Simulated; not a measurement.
# BaAs7: one candidate of a structure search

Aim: relax a trial structure of BaAs7 and see where it ends.

Computed with an electronic-structure code (DFT PBE, scalar-relativistic, plane waves, PAW, unless a step's input says otherwise).

### Step 1. The system as given

It takes space group Pm-3m (No. 221, cubic). The conventional cell has a = 5.849 Å, b = 5.849 Å, c = 5.849 Å, α = 90.00°, β = 90.00°, γ = 90.00°. Ba (site symmetry m-3m) has 6 As at 2.05 Å as nearest neighbours. As (site symmetry 4mm) has 1 As at 1.74 Å and 1 Ba at 2.05 Å as nearest neighbours. As (site symmetry m-3m) has 24 As at 4.23 Å as nearest neighbours.

Structure file:

```cif
data_structure
_symmetry_space_group_name_H-M 'Pm-3m'
_symmetry_Int_Tables_number 221
_cell_length_a 5.8492
_cell_length_b 5.8492
_cell_length_c 5.8492
_cell_angle_alpha 90.000
_cell_angle_beta 90.000
_cell_angle_gamma 90.000
_cell_volume 200.11
loop_
_atom_site_label
_atom_site_type_symbol
_atom_site_symmetry_multiplicity
_atom_site_Wyckoff_symbol
_atom_site_fract_x
_atom_site_fract_y
_atom_site_fract_z
_atom_site_occupancy
Ba1 Ba 1 b 0.50000 0.50000 0.50000 1
As1 As 6 f 0.14879 0.50000 0.50000 1
As2 As 1 a 0.00000 0.00000 0.00000 1
```

A structure generator made this guess: random cell by space group and Wyckoff sites (Pm-3m, No. 221). Lengths come from tabulated atomic sizes and are only a guess.

### Step 2. A first look at the guess

File input.yaml:

```yaml
crystal:
  lattice:
    - [5.849155, 0.0, 0.0]
    - [0.0, 5.849155, 0.0]
    - [0.0, 0.0, 5.849155]
  atoms:
    - { symbol: Ba, position: [0.5, 0.5, 0.5] }
    - { symbol: As, position: [0.14878669, 0.5, 0.5] }
    - { symbol: As, position: [0.85121331, 0.5, 0.5] }
    - { symbol: As, position: [0.5, 0.14878669, 0.5] }
    - { symbol: As, position: [0.5, 0.85121331, 0.5] }
    - { symbol: As, position: [0.5, 0.5, 0.14878669] }
    - { symbol: As, position: [0.5, 0.5, 0.85121331] }
    - { symbol: As, position: [0.0, 0.0, 0.0] }
basis:
  ecutwfc: 420
kpoints:
  mp_grid: { grid: [4, 4, 4] }
hamiltonian:
  xc: pbe
scf:
  occupations: { method: gaussian, width: 0.1 }
  lower_state_search: "off"
output:
  forces: true
  stress: true
  eigenvalues: true
```

Started as:

```sh
$ dft run input.yaml --threads 1 --pin off --max-ram 2048MiB --backend cpu --events-out ev --progress --plain --runs-dir out
```

The program printed, shortened:

```text
Warning: RAYON_NUM_THREADS=1 ignored (pool sized by the plan → 1); use --threads N
[...]
Pseudopotentials: kind: paw
Pseudopotential: Ba, paw, valence charge 10, recommended cutoff 420 eV (normal), Ba.paw
Pseudopotential: As, paw, valence charge 15, recommended cutoff 420 eV (normal), As.paw
Functional definition: PBE
[...]
Crystal: 8 atoms, lattice volume = 200.115 Å³
Basis set: ecut = 420 eV, 3887 PW (Γ), exchange–correlation on 80×80×80 points (8 copies of the dense FFT grid, shifted against one another)
Bands: 69, of which v1, the nominal top of the filled ones, is band 58 counted from 1 (57 counted from 0)
Symmetry: 48 space group operations
Space group: Pm-3m (ITA 221), of the structure as read, at distance tolerance 5.8e-5 Å
k-points: 10 of 64
[...]
SCF iter   1: F=—  HF=-39888.917664 eV  |F-HF|=—  |Δ(HF+E_count)|=         —  Δρ=1.75e-2  dr2=9.49e-1  ethr=1.77e-3  ⟨swp⟩=10.4  Hψ=3548  notcnv=0  defer=3
[...]
SCF iter  10: F=-39888.790359 eV  HF=-39888.790359 eV  |F-HF|=2.57e-8  |Δ(HF+E_count)|=   1.21e-8  Δρ=1.83e-6  dr2=2.69e-8  ethr=8.70e-11  ⟨swp⟩=3.0  Hψ=2403  notcnv=0
[...]
SCF converged after 10 iterations
Free energy (F): -39888.790359 eV
[...]
E sigma→0 (E₀):  -39888.762671 eV
Entropy (-TS):   -0.055374 eV (-6.922 meV/atom)
Fermi energy:    8.840367 eV
[...]
--- Forces (eV/Å), atoms counted from 1 ---
  atom   1  Ba     0.00000000    -0.00000000    -0.00000000
  atom   2  As     7.20474180     0.00000000     0.00000000
  atom   3  As    -7.20474180    -0.00000000     0.00000000
  atom   4  As    -0.00000000     7.20474180     0.00000000
  atom   5  As     0.00000000    -7.20474180     0.00000000
  atom   6  As    -0.00000000     0.00000000     7.20474180
  atom   7  As    -0.00000000     0.00000000    -7.20474180
  atom   8  As    -0.00000000    -0.00000000     0.00000000
[...]
--- Stress (GPa, compression-positive) ---
       91.674805       0.000000       0.000000
        0.000000      91.674805       0.000000
        0.000000       0.000000      91.674805
  P = ⅓ Tr σ = 91.6748 GPa (916.748 kbar)
--- Band table (eV; the first three rows and the last of 10) ---
[...]
```

Wall time 14 s (1 thread of Arm Neoverse V1, shared host); peak memory 0.47 GiB.

The probe gives pressure 91.7 GPa, largest force 7.20 eV/Å, gap on this mesh none (metal). A guess like this is first relaxed loosely on the coarse mesh.

### Step 3. A loose first relaxation

input.yaml, as its differences from that of step 2:

```diff
@@ -27 +27,6 @@
   eigenvalues: true
+relax:
+  adjacent_minimum: "off"
+  f_tol: 0.04
+  max_steps: 70
+  cell: { stress_tol: 0.4 }
```

Started as:

```sh
$ dft run input.yaml --threads 1 --pin off --max-ram 2048MiB --backend cpu --events-out ev --progress --plain --runs-dir out
```

The program printed:

```text
Warning: RAYON_NUM_THREADS=1 ignored (pool sized by the plan → 1); use --threads N
Engine: dft, aarch64-unknown-linux-gnu
[... 4 set-up lines as earlier in the session ...]
  parameter kappa = 0.804
  parameter beta = 0.06672455060314922
  exchange = pbe_x(kappa = kappa, mu = beta*pi^2/3)
  correlation = pbe_c(beta = beta)
Crystal: 8 atoms, lattice volume = 200.115 Å³
Basis set: ecut = 420 eV, 3887 PW (Γ), exchange–correlation on 80×80×80 points (8 copies of the dense FFT grid, shifted against one another)
Bands: 69, of which v1, the nominal top of the filled ones, is band 58 counted from 1 (57 counted from 0)
[... 2 set-up lines as earlier in the session ...]
k-points: 10 of 64
Non-local potential: Ba, projectors of the file, l = 0: 3, l = 1: 2, l = 2: 2, l = 3: 2
Non-local potential: As, projectors of the file, l = 0: 2, l = 1: 2, l = 2: 3, l = 3: 1
PAW form: soft (Blöchl's): semilocal exchange-correlation on the pseudo side does not see the compensation charge
PAW one-centre angular grid: Ba, 194 points (default); XC on 64 Gauss nodes
PAW one-centre angular grid: As, 590 points (default); XC on 64 Gauss nodes
Initial density: superposition of atomic densities (neutral atoms: chi_scale 0, normalization atom), corrected by the library's trained network
Initial wavefunctions: pseudopotential atomic-orbital guess
Functional: x = pbe(κ = 0.804, μ = 0.2195149727645171), c = pbe(β = 0.06672455060314922)
SCF iter   1: F=—  HF=-39888.917664 eV  |F-HF|=—  |Δ(HF+E_count)|=         —  Δρ=1.75e-2  dr2=9.49e-1  ethr=1.77e-3  ⟨swp⟩=10.4  Hψ=3548  notcnv=0  defer=3
preconditioner: auto → LDOS  [metal: Δε(μ)=0.040 eV  Ē_g=8.731 eV  σ=0.100 eV  W_gap=0.22  n_scr=56 (ndim 8)  ℏωp=16.0 eV  f_vac=0.164  D(μ)=11.90/eV (n_scr^D=122)  β→1.0]
SCF iter   2: F=—  HF=-39888.834928 eV  |F-HF|=—  |Δ(HF+E_count)|=   8.27e-2  Δρ=7.98e-3  dr2=3.05e-1  ethr=8.25e-4  ⟨swp⟩=3.4  Hψ=1523  notcnv=0  defer=22
SCF iter   3: F=—  HF=-39888.792381 eV  |F-HF|=—  |Δ(HF+E_count)|=   4.25e-2  Δρ=2.19e-3  dr2=1.09e-2  ethr=2.65e-4  ⟨swp⟩=3.1  Hψ=1334  notcnv=0  defer=22
SCF iter   4: F=—  HF=-39888.791321 eV  |F-HF|=—  |Δ(HF+E_count)|=   1.06e-3  Δρ=8.64e-4  dr2=5.00e-3  ethr=9.49e-6  ⟨swp⟩=2.0  Hψ=1329  notcnv=0  defer=22
SCF iter   5: F=—  HF=-39888.790384 eV  |F-HF|=—  |Δ(HF+E_count)|=   9.36e-4  Δρ=3.58e-4  dr2=4.50e-4  ethr=4.34e-6  ⟨swp⟩=2.3  Hψ=1238  notcnv=0  defer=22
SCF iter   6: F=—  HF=-39888.790273 eV  |F-HF|=—  |Δ(HF+E_count)|=   1.12e-4  Δρ=1.21e-4  dr2=6.96e-5  ethr=3.91e-7  ⟨swp⟩=2.0  Hψ=1243  notcnv=0  defer=22
SCF iter   7: F=—  HF=-39888.790358 eV  |F-HF|=—  |Δ(HF+E_count)|=   8.58e-5  Δρ=2.74e-5  dr2=5.25e-6  ethr=6.05e-8  ⟨swp⟩=2.0  Hψ=894  notcnv=0  defer=22
SCF iter   8: F=—  HF=-39888.790359 eV  |F-HF|=—  |Δ(HF+E_count)|=   1.11e-7  Δρ=5.83e-6  dr2=1.91e-7  ethr=4.57e-9  ⟨swp⟩=2.0  Hψ=948  notcnv=0  defer=22
SCF iter   9: F=—  HF=-39888.790359 eV  |F-HF|=—  |Δ(HF+E_count)|=   2.57e-8  Δρ=4.48e-6  dr2=1.89e-7  ethr=8.70e-11  ⟨swp⟩=12.5  Hψ=3460  notcnv=0
SCF iter  10: F=-39888.790359 eV  HF=-39888.790359 eV  |F-HF|=2.57e-8  |Δ(HF+E_count)|=   1.21e-8  Δρ=1.83e-6  dr2=2.69e-8  ethr=8.70e-11  ⟨swp⟩=3.0  Hψ=2403  notcnv=0
SCF 1 converged in 10 iterations: F = -39888.790359 eV  dr2 = 2.69e-8
relax step   1: F+E_penalty+E_count = -39888.79035852 eV  Δ(F+E_penalty+E_count) = +0.000e0 eV  max|allowed force component| = 7.205e0 eV/Å  Δτ_max = 0.0000 Å  P = +91.675 GPa  Ω = 200.115 Å³  (10 SCF iters, dr2 threshold 1.00e-7 eV, accepted)
[... from here on, the SCF cycles and remarks between the steps are left out ...]
relax step   2: F+E_penalty+E_count = -39903.54997074 eV  Δ(F+E_penalty+E_count) = -1.476e1 eV  max|allowed force component| = 3.984e-1 eV/Å  Δτ_max = 0.0257 Å  P = +59.556 GPa  Ω = 230.964 Å³  energy of the carried Pulay correction = -5.823e-3 eV  (8 SCF iters, dr2 threshold 8.00e-7 eV, accepted)
relax step   3: F+E_penalty+E_count = -39913.92289738 eV  Δ(F+E_penalty+E_count) = -1.037e1 eV  max|allowed force component| = 2.336e-1 eV/Å  Δτ_max = 0.0160 Å  P = +39.156 GPa  Ω = 265.105 Å³  energy of the carried Pulay correction = -1.137e-2 eV  (9 SCF iters, dr2 threshold 8.00e-7 eV, accepted)
relax step   4: F+E_penalty+E_count = -39920.94697017 eV  Δ(F+E_penalty+E_count) = -7.024e0 eV  max|allowed force component| = 1.489e-2 eV/Å  Δτ_max = 0.0095 Å  P = +22.915 GPa  Ω = 302.009 Å³  energy of the carried Pulay correction = -1.654e-2 eV  (10 SCF iters, dr2 threshold 8.00e-7 eV, accepted)
relax step   5: F+E_penalty+E_count = -39925.17692059 eV  Δ(F+E_penalty+E_count) = -4.230e0 eV  max|allowed force component| = 6.167e-1 eV/Å  Δτ_max = 0.0102 Å  P = +11.833 GPa  Ω = 342.177 Å³  energy of the carried Pulay correction = -2.140e-2 eV  (12 SCF iters, dr2 threshold 8.00e-7 eV, accepted)
relax step   6: F+E_penalty+E_count = -39927.79641516 eV  Δ(F+E_penalty+E_count) = -2.619e0 eV  max|allowed force component| = 6.379e-1 eV/Å  Δτ_max = 0.0319 Å  P = +4.378 GPa  Ω = 386.919 Å³  energy of the carried Pulay correction = -2.606e-2 eV  (9 SCF iters, dr2 threshold 8.00e-7 eV, accepted)
relax step   7: F+E_penalty+E_count = -39927.11158007 eV  Δ(F+E_penalty+E_count) = +6.848e-1 eV  max|allowed force component| = 3.295e0 eV/Å  Δτ_max = 0.0609 Å  P = -4.740 GPa  Ω = 435.401 Å³  energy of the carried Pulay correction = -3.041e-2 eV  (11 SCF iters, dr2 threshold 8.00e-7 eV, rejected (line search))
relax step   8: F+E_penalty+E_count = -39928.10290807 eV  Δ(F+E_penalty+E_count) = -3.065e-1 eV  max|allowed force component| = 3.390e-2 eV/Å  Δτ_max = 0.0152 Å  P = +0.297 GPa  Ω = 405.783 Å³  energy of the carried Pulay correction = -2.783e-2 eV  (14 SCF iters, accepted)
relax step   9: F+E_penalty+E_count = -39930.97641153 eV  Δ(F+E_penalty+E_count) = -2.874e0 eV  max|allowed force component| = 8.165e-2 eV/Å  Δτ_max = 0.0000 Å  P = +9.110 GPa  Ω = 405.783 Å³  stress off target by 9.11e0 GPa  SCF on the basis re-selected at this cell (its energy is not comparable with the rows above)  (9 SCF iters)
relax step  10: F+E_penalty+E_count = -39932.16603847 eV  Δ(F+E_penalty+E_count) = -1.190e0 eV  max|allowed force component| = 8.029e-2 eV/Å  Δτ_max = 0.0115 Å  P = +6.946 GPa  Ω = 429.704 Å³  energy of the carried Pulay correction = -1.810e-3 eV  (7 SCF iters, dr2 threshold 8.00e-7 eV, accepted)
relax step  11: F+E_penalty+E_count = -39933.48847317 eV  Δ(F+E_penalty+E_count) = -1.322e0 eV  max|allowed force component| = 6.947e-2 eV/Å  Δτ_max = 0.0133 Å  P = +4.255 GPa  Ω = 468.274 Å³  energy of the carried Pulay correction = -6.518e-3 eV  (12 SCF iters, dr2 threshold 8.00e-7 eV, accepted)
relax step  12: F+E_penalty+E_count = -39934.49557483 eV  Δ(F+E_penalty+E_count) = -1.007e0 eV  max|allowed force component| = 1.144e-1 eV/Å  Δτ_max = 0.0197 Å  P = +1.919 GPa  Ω = 521.777 Å³  energy of the carried Pulay correction = -1.245e-2 eV  (8 SCF iters, dr2 threshold 8.00e-7 eV, accepted)
relax step  13: F+E_penalty+E_count = -39934.90379583 eV  Δ(F+E_penalty+E_count) = -4.082e-1 eV  max|allowed force component| = 4.343e-2 eV/Å  Δτ_max = 0.0223 Å  P = +0.358 GPa  Ω = 580.733 Å³  energy of the carried Pulay correction = -1.791e-2 eV  (9 SCF iters, dr2 threshold 8.00e-7 eV, accepted)
relax step  14: F+E_penalty+E_count = -39934.92266615 eV  Δ(F+E_penalty+E_count) = -1.887e-2 eV  max|allowed force component| = 2.713e-2 eV/Å  Δτ_max = 0.0068 Å  P = -0.042 GPa  Ω = 599.695 Å³  energy of the carried Pulay correction = -1.947e-2 eV  (8 SCF iters, dr2 threshold 1.18e-7 eV, accepted)
relax step  15: F+E_penalty+E_count = -39935.04920059 eV  Δ(F+E_penalty+E_count) = -1.265e-1 eV  max|allowed force component| = 4.397e-2 eV/Å  Δτ_max = 0.0000 Å  P = +0.335 GPa  Ω = 599.695 Å³  stress off target by 3.35e-1 GPa  SCF on the basis re-selected at this cell (its energy is not comparable with the rows above)  (8 SCF iters)
relax step  16: F+E_penalty+E_count = -39935.04927816 eV  Δ(F+E_penalty+E_count) = -7.757e-5 eV  max|allowed force component| = 2.696e-2 eV/Å  Δτ_max = 0.0011 Å  P = +0.369 GPa  Ω = 599.695 Å³  (5 SCF iters, dr2 threshold 1.21e-7 eV, accepted)
relax step  17: F+E_penalty+E_count = -39935.04927823 eV  Δ(F+E_penalty+E_count) = -6.408e-8 eV  max|allowed force component| = 2.707e-2 eV/Å  Δτ_max = 0.0000 Å  P = +0.369 GPa  Ω = 599.695 Å³  stress off target by 3.69e-1 GPa  SCF on the basis re-selected at this cell (its energy is not comparable with the rows above)  (5 SCF iters)
basis re-selected at this cell: Δ(F+E_penalty+E_count) = -6.408e-8 eV, ΔP = +0.000 GPa vs the last step (what re-selecting the basis moved, of the pressure what is left beyond the Pulay correction that the steps carried, after the strain that the cell walked since its last selection, with what the two solves' SCF thresholds leave and, on support functions, any second-order correction that the steps lacked; it is no measure of the basis error at this ecutwfc). This SCF's stress stands 3.69e-1 GPa from its target on what of the cell is left free (relax.cell.stress_tol is 4.00e-1 GPa) and its largest allowed force component is 2.71e-2 eV/Å (relax.f_tol is 4.00e-2 eV/Å): within both
SCF converged after 5 iterations
Free energy (F): -39935.049278 eV
Harris-Foulkes:  -39935.049278 eV  (|F-HF|=8.00e-10)
Internal energy: -39934.853772 eV  (E = F + TS)
E sigma→0 (E₀):  -39934.951525 eV
Entropy (-TS):   -0.195506 eV (-24.438 meV/atom)
Fermi energy:    -0.014010 eV
--- Per-component energies (eV) ---
  E_band       = -2823.624563
  E_kinetic    = 877.944545
  E_local      = -22993.396349  (includes V_loc(G=0)·N_el)
  E_nonlocal   = -4639.316110
  E_hartree    = 11504.213213
  E_xc         = -710.959588
  E_vxc        = -673.433021  (∫ρ·V_xc dr)
  E_paw        = -18067.453587  (= ΣΔE_a)
  E_vpaw       = 1596.148509  (= ΣTr[D̂ρ^β])
  E_aug_tail   = 0.000053  (compensation charges beyond the density's cutoff)
  E_ewald      = -5905.885950
  E_smearing   = -0.195506  (= −TS)
  E_closure    = -0.000000  (closes the sum)
  Σ components = -39935.049278   (vs F -39935.049278, Δ=0.00e0)
--- Forces (eV/Å), atoms counted from 1 ---
  atom   1  Ba    -0.00000000     0.00000000     0.00000000
  atom   2  As     0.02707091     0.00000000    -0.00000000
  atom   3  As    -0.02707091    -0.00000000     0.00000000
  atom   4  As     0.00000000     0.02707091     0.00000000
  atom   5  As    -0.00000000    -0.02707091    -0.00000000
  atom   6  As    -0.00000000    -0.00000000     0.02707091
  atom   7  As     0.00000000     0.00000000    -0.02707091
  atom   8  As    -0.00000000    -0.00000000     0.00000000
  max |Σ_I F_I| component: 2.09e-17 eV/Å
--- Stress (GPa, compression-positive) ---
        0.369140       0.000000       0.000000
        0.000000       0.369140      -0.000000
        0.000000      -0.000000       0.369140
  P = ⅓ Tr σ = 0.3691 GPa (3.691 kbar)
--- Band table (eV; the first three rows and the last of 10) ---
  k-point 0: bands = ["-35.9570", "-35.9566", "-35.9566", "-35.8111", "-35.8111", "-35.8111", "-35.8111", "-35.8111", "-35.8111", "-35.7867", "-35.7867", "-35.7867", "-35.7867", "-35.7867", "-35.7866", "-35.7703", "-35.7703", "-35.7703", "-35.7702", "-35.7702", "-35.7702", "-35.6710", "-35.6710", "-35.6710", "-35.6708", "-35.6708", "-35.6708", "-35.5812", "-35.5812", "-35.5812", "-35.3322", "-35.3322", "-35.3322", "-35.3322", "-35.3322", "-28.0150", "-13.4600", "-13.4600", "-13.4600", "-12.5238", "-12.4737", "-12.4737", "-9.2445", "-8.1187", "-8.1187", "-8.1187", "-3.7364", "-3.3101", "-3.3101", "-2.1926", "-2.1926", "-2.1926", "-2.0747", "-2.0747", "-2.0747", "-0.3991", "-0.3991", "-0.3991", "-0.0048", "-0.0048", "-0.0048", "1.4283", "1.4283", "1.4283", "3.2274", "4.5384", "4.5384", "4.5384", "4.5566"]
[... 3 lines left out ...]
--- Relaxed structure (14 steps of the walk, 13 accepted, 3 SCFs on fresh bases) ---
  F+E_penalty+E_count = -39935.04927823 eV   max|allowed force component| = 2.707e-2 eV/Å   (the final SCF, on the basis selected at the relaxed cell)
  cell:  # Å, volume = 599.6948 Å³
    - [8.432896098845207, 1.3792467049648166e-33, -1.027162637006526e-33]
    - [5.006414766894111e-33, 8.432896098845207, 1.5407439555097887e-33]
    - [-7.703719777548952e-34, 1.5407439555097887e-33, 8.432896098845207]
  atoms:
    - { symbol: Ba, position: [0.5, 0.5, 0.5] }
    - { symbol: As, position: [0.1262557811635668, 0.5, 0.5] }
    - { symbol: As, position: [0.8737442188364333, 0.5, 0.5] }
    - { symbol: As, position: [0.5, 0.1262557811635668, 0.5] }
    - { symbol: As, position: [0.5, 0.8737442188364333, 0.5] }
    - { symbol: As, position: [0.5, 0.5, 0.12625578116356678] }
    - { symbol: As, position: [0.5, 0.5, 0.8737442188364333] }
    - { symbol: As, position: [-2.224325747877437e-19, -5.931535327673166e-19, -4.0779305377753023e-19] }
```

Wall time 5.3 min (1 thread of Arm Neoverse V1, shared host); peak memory 0.86 GiB.

The steps of the relaxation:

```
step  energy from step 1 (eV/cell)  largest force component (eV/Å)  pressure (GPa)  volume (Å³)
   1                        0.0000                          7.2047           91.67       200.11
   2                      -14.7596                          0.3984           59.56       230.96
   3                      -25.1325                          0.2336           39.16       265.10
   4                      -32.1566                          0.0149           22.92       302.01
   5                      -36.3866                          0.6167           11.83       342.18
   6                      -39.0061                          0.6379            4.38       386.92
   7                      -38.3212                          3.2954           -4.74       435.40
   8                      -39.3125                          0.0339            0.30       405.78
   9                      -42.1861                          0.0817            9.11       405.78
  10                      -43.3757                          0.0803            6.95       429.70
  11                      -44.6981                          0.0695            4.25       468.27
  12                      -45.7052                          0.1144            1.92       521.78
  13                      -46.1134                          0.0434            0.36       580.73
  14                      -46.1323                          0.0271           -0.04       599.69
  15                      -46.2588                          0.0440            0.34       599.69
  16                      -46.2589                          0.0270            0.37       599.69
  17                      -46.2589                          0.0271            0.37       599.69
```

Step 1 is the start. Steps 9, 15, 17 each repeat the geometry before them on a plane-wave basis chosen anew, so the energy can jump there without any move. Step 7 was tried and not accepted.

|  | before | after | change |
| --- | --- | --- | --- |
| a (Å) | 5.849 | 8.433 | +44.2 % |
| b (Å) | 5.849 | 8.433 | +44.2 % |
| c (Å) | 5.849 | 8.433 | +44.2 % |
| volume (Å³/atom) | 25.01 | 74.96 | +199.7 % |
| shortest distance (Å) | 1.741 | 2.129 | +22.3 % |
| space group (0.01 Å) | Pm-3m | Pm-3m | same |

Forces and stress were held to the start's 48 operations: a distortion of lower symmetry was not tested.

(Continued in part 2 of 2.)
